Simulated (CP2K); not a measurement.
# C2H4AlFSi (SMILES [F][Al]1[CH]=[C]1[SiH3]) at GFN2-xTB, part 2 of 2

CP2K 2026.2. The steps go on from the part before.

### 3 The distorted shape at the same level

calc.inp

```
&GLOBAL
  PROJECT calc
  RUN_TYPE ENERGY_FORCE
  PRINT_LEVEL MEDIUM
&END GLOBAL

&FORCE_EVAL
  METHOD QS
  &DFT
    # Quickstep
    &QS
      METHOD XTB
      EPS_DEFAULT 1.0E-10
      &XTB
        GFN_TYPE TBLITE
        &TBLITE
          METHOD GFN2
        &END TBLITE
        CHECK_ATOMIC_CHARGES F
      &END XTB
    &END QS
    &POISSON
      PERIODIC NONE
      POISSON_SOLVER ANALYTIC
    &END POISSON
    &SCF
      SCF_GUESS ATOMIC
      EPS_SCF 1.0E-07
      MAX_SCF 150
      ADDED_MOS 8
      &DIAGONALIZATION
        ALGORITHM STANDARD
      &END DIAGONALIZATION
      &MIXING
        METHOD DIRECT_P_MIXING
        ALPHA 0.4
      &END MIXING
      &SMEAR ON
        METHOD FERMI_DIRAC
        ELECTRONIC_TEMPERATURE [K] 300
      &END SMEAR
    &END SCF
    &PRINT
      &MOMENTS
        PERIODIC F
        REFERENCE COM
        MAX_MOMENT 1
      &END MOMENTS
      &MO ON
        ENERGIES T
        OCCUPATION_NUMBERS T
        NDIGITS 6
        &EACH
          QS_SCF 0
        &END EACH
        ADD_LAST NUMERIC
      &END MO
      &HIRSHFELD OFF
      &END HIRSHFELD
    &END PRINT
  &END DFT
  # structure
  &SUBSYS
    &CELL
      ABC 13.7 12.6 10.1
      PERIODIC NONE
    &END CELL
    &COORD
      F      3.361291    -2.919301    -0.447792
      Al     2.406921    -1.576461    -0.318972
      C      1.993981     0.294289    -0.227962
      C      0.828701    -0.478891    -0.109502
      Si    -1.545380     0.412090     0.188360
      H      1.982801     1.384889    -0.192742
      H     -2.327040    -0.593820     0.910900
      H     -2.120980     0.656740    -1.137510
      H     -1.502850     1.665500     0.949130
    &END COORD
    &TOPOLOGY
      &CENTER_COORDINATES
      &END CENTER_COORDINATES
    &END TOPOLOGY
  &END SUBSYS
  &PRINT
    &FORCES ON
    &END FORCES
  &END PRINT
&END FORCE_EVAL
```

Run with:

```bash
$ OMP_NUM_THREADS=1 cp2k.psmp -i calc.inp -o calc.out
```

Output:

```text
CP2K| version string:                                       CP2K version 2026.2
 CP2K| Input file name                                                  calc.inp

 GLOBAL| Basis set file name                                           BASIS_SET
 GLOBAL| Potential file name                                           POTENTIAL
 GLOBAL| Coordinate file name                                      __STD_INPUT__
 GLOBAL| Method name                                                        CP2K
 GLOBAL| Project name                                                       calc
 GLOBAL| Run type                                                   ENERGY_FORCE
 GLOBAL| FFT library                                                       FFTW3
 GLOBAL| Diagonalization library                                       ScaLAPACK
 GLOBAL| Global print level                                               MEDIUM
 GLOBAL| Total number of message passing processes                             1
 GLOBAL| Number of threads for this process                                    1
 GLOBAL| CPU model name                                                  UNKNOWN

 CELL| Volume [angstrom^3]:                                          1743.462000
 CELL| Vector a [angstrom]:      13.700     0.000     0.000   |a| =    13.700000
 CELL| Vector b [angstrom]:       0.000    12.600     0.000   |b| =    12.600000
 CELL| Vector c [angstrom]:       0.000     0.000    10.100   |c| =    10.100000
 CELL| Angle (b,c), alpha [degree]:                                    90.000000
 CELL| Angle (a,c), beta  [degree]:                                    90.000000
 CELL| Angle (a,b), gamma [degree]:                                    90.000000
 CELL| Numerically orthorhombic:                                             YES
 CELL| Periodicity                                                          NONE

 GENERATE|  Preliminary Number of Bonds generated:                             0
 GENERATE|  Achieved consistency in connectivity generation.

                  #####   #####        #     #   #     #       #
                 #     # #     #      #    ##### #     #   # #####  ####
                 #     # #           #       #   ###   #       #   #    #
                 #     #  #####     #        #   #  #  #   #   #   ######
                 #   # #       #   #         #   #   # #   #   #   #
                 #    #  #     #  #          #   #  #  # # #   #    #   #
                  #### #  #####  #           #   ###   ##  #   #     ###

                                   GFN2-xTB
                                 Version 0.0

 xTB| Parameter file                                             xTB1_parameters
 xTB| Basis expansion STO-NG                                                   6
 xTB| Basis expansion STO-NG for Hydrogen                                      4
 xTB| Repulsive pair potential accuracy                               0.1000E-09
 xTB| Repulsive enhancement factor                                      0.000000
 xTB| Halogen interaction potential                                            T
 xTB| Halogen interaction potential cutoff radius                         20.000
 xTB| Nonbonded interactions                                                   F
 xTB| vdW potential type:                                              DFTD3(BJ)
 xTB| D3 Dispersion: Parameter                                         dftd3.dat
 xTB| Huckel constants ks kp kd                        1.850     2.250     2.000
 xTB| Huckel constants ksp k2sh                                  2.080     2.850
 xTB| Mataga-Nishimoto exponent                                            2.000
 xTB| Repulsion potential exponent                                         1.500
 xTB| Coordination number scaling kcn(s) kcn(p) kc     0.006    -0.003    -0.005
 xTB| Electronegativity scaling                                           -0.007
 xTB| Halogen potential scaling kxr kx2                          1.300     0.440
 xTB| SCC mixer:                                                       AUTO
 xTB| tblite accuracy:                                                 1.000E+00
 xTB| tblite SCC mixer damping:                                            0.400
 xTB| tblite SCC mixer iterations:                                           250
 xTB| tblite SCC mixer memory:                                               250
 xTB| tblite SCC mixer solver:                                         GVD
 xTB| tblite SCC mixer omega0:                                         1.000E-02
 xTB| tblite SCC mixer min weight:                                     1.000E+00
 xTB| tblite SCC mixer max weight:                                     1.000E+05
 xTB| tblite SCC mixer weight factor:                                  1.000E-02

 ATOMIC KIND INFORMATION

  1. Atomic kind: F                                     Number of atoms:       1

     Orbital Basis Set                                                 F _STO-4G

       Number of orbital shell sets:                                           2
       Number of orbital shells:                                               2
       Number of primitive Cartesian functions:                                8
       Number of Cartesian basis functions:                                    4
       Number of spherical basis functions:                                    4
       Norm type:                                                              3

     AE Potential information for                                       Fluorine
       Gaussian exponent of the core charge distribution:               3.858025
       Electronic configuration (s p d ...):                       2   5   0   0

[... 131 lines left out ...]
  Step     Update method      Time    Convergence         Total energy    Change
[... 33 lines left out ...]
  *** SCF run converged in    31 steps ***

  Core Hamiltonian energy:                                    -13.89796117653021
  Repulsive potential energy:                                   0.11684778309613
  Electrostatic energy:                                         0.04672030248675
  Self-consistent dispersion energy:                           -0.00551250961245
  Non-self consistent dispersion energy:                        0.00000087114398
  Correction for halogen bonding:                               0.00000000000000
  Electronic entropic energy:                                  -0.00000007948757
  Fermi energy:                                                -0.30309501048165

  Total energy:                                               -13.73990480890338
  Total energy (extrapolated to T->0):                        -13.73990476915959

 MULLIKEN POPULATION ANALYSIS

  # Atom   Element   Kind        Atomic population                    Net charge
       1     F          1                 7.180084                     -0.180084
       2     Al         2                 2.610376                      0.389624
       3     C          3                 4.130839                     -0.130839
[... 5 lines of this table left out ...]
       9     H          5                 1.103270                     -0.103270
 # Total charge                          26.000000                      0.000000

 TB_DIPOLE| Dipole type                                             non-periodic
 TB_DIPOLE| Ref. Point [Bohr]      14.10107936      11.50769733       9.43719043
 TB_DIPOLE| Moment [a.u.]          -0.09206370      -0.03124990       0.00578607
 TB_DIPOLE| Moment [Debye]         -0.23400256      -0.07942931       0.01470671
 TB_DIPOLE| Derivative [a.u.]       0.00000000       0.00000000       0.00000000

 MO| EIGENVALUES AND OCCUPATION NUMBERS
 MO|
 MO|  Index      Eigenvalue [a.u.]        Eigenvalue [eV]             Occupation
 MO|      1              -0.833543             -22.681870               2.000000
 MO|      2              -0.683622             -18.602301               2.000000
 MO|      3              -0.579770             -15.776343               2.000000
[... 30 lines of this table left out ...]
 MO|     34               1.240065              33.743889               0.000000
 MO| Sum:                                                              26.000000
 MO| E(Fermi):           -0.303095 a.u.         -8.247635 eV

 ENERGY| Total FORCE_EVAL ( QS ) energy [hartree]            -13.739904808903377

 FORCES| Atomic forces [hartree/bohr]
 FORCES|   Atom     x               y               z               |f|
 FORCES|      1  1.80984527E-03 -6.40527005E-04 -3.37175935E-04   1.94923122E-03
 FORCES|      2 -6.68421363E-03 -2.69933781E-03  8.61988711E-04   7.26003864E-03
 FORCES|      3 -1.95722326E-02  2.42817595E-03  2.74078528E-03   1.99118113E-02
[... 6 lines of this table left out ...]
 FORCES| Sum    -7.45931095E-17 -2.08166817E-17 -2.25514052E-17
 FORCES| Total atomic force                                       8.06599783E-17

 MEMORY| Estimated peak process memory [MiB]                                 140

 -------------------------------------------------------------------------------
 ----                             MULTIGRID INFO                            ----
 -------------------------------------------------------------------------------
 total grid count     :          1722              cutoff [a.u.]            1.00

 -------------------------------------------------------------------------------
 -                                                                             -
 -                                T I M I N G                                  -
 -                                                                             -
 -------------------------------------------------------------------------------
 SUBROUTINE                       CALLS  ASD         SELF TIME        TOTAL TIME
                                MAXIMUM       AVERAGE  MAXIMUM  AVERAGE  MAXIMUM
 CP2K                                 1  1.0    0.003    0.003    0.074    0.074
 qs_forces                            1  2.0    0.000    0.000    0.067    0.067
 qs_energies                          1  3.0    0.000    0.000    0.063    0.063
 scf_env_do_scf                       1  4.0    0.000    0.000    0.059    0.059
 scf_env_do_scf_inner_loop           31  5.0    0.006    0.006    0.059    0.059
 qs_scf_new_mos                      31  6.0    0.000    0.000    0.040    0.040
 cp_dbcsr_plus_fm_fm_t               33  7.9    0.000    0.000    0.021    0.021
 calculate_dm_sparse                 32  7.0    0.000    0.000    0.021    0.021
 dbcsr_multiply_generic              33  8.9    0.001    0.001    0.016    0.016
 rebuild_ks_matrix                   32  6.9    0.000    0.000    0.010    0.010
 build_tblite_ks_matrix              32  7.9    0.009    0.009    0.010    0.010
 qs_ks_update_qs_env                 31  6.0    0.000    0.000    0.010    0.010
 copy_dbcsr_to_fm                    63  7.4    0.000    0.000    0.008    0.008
 make_m2s                            66  9.9    0.000    0.000    0.008    0.008
 eigensolver                         32  7.0    0.001    0.001    0.007    0.007
 -------------------------------------------------------------------------------

 -------------------------------------------------------------------------------
```

Wall time 0.31 s (1 thread of Arm Neoverse V1, shared host).

### 4 Results

What follows sums up all 2 parts.

Level: GFN2-xTB.

| quantity | value |
| --- | --- |
| first shape: total energy | -13.79221 Eh |
| first shape: dipole moment (from atomic charges alone) | 0.20 D |
| first shape: HOMO energy | -9.05 eV |
| first shape: LUMO energy | -8.13 eV |
| first shape: HOMO–LUMO gap | 0.92 eV |
| first shape: largest force on an atom | 0.024 eV/Å |
| distorted shape: total energy | -13.73990 Eh |
| distorted shape: dipole moment (from atomic charges alone) | 0.25 D |
| distorted shape: HOMO energy | -8.60 eV |
| distorted shape: LUMO energy | -7.90 eV |
| distorted shape: HOMO–LUMO gap | 0.70 eV |
| distorted shape: largest force on an atom | 1.991 eV/Å |
| energy change with the C4–Si5 bond stretched from 1.891 to 2.553 Å | 1.423 eV |

What this shows: With the C4–Si5 bond stretched from 1.891 to 2.553 Å the energy rises by 1.42 eV (33 kcal/mol). The dipole (first shape) comes from point charges on the atoms alone, without atomic dipoles, so it is partial. The dipole (distorted shape) comes from point charges on the atoms alone, without atomic dipoles, so it is partial.
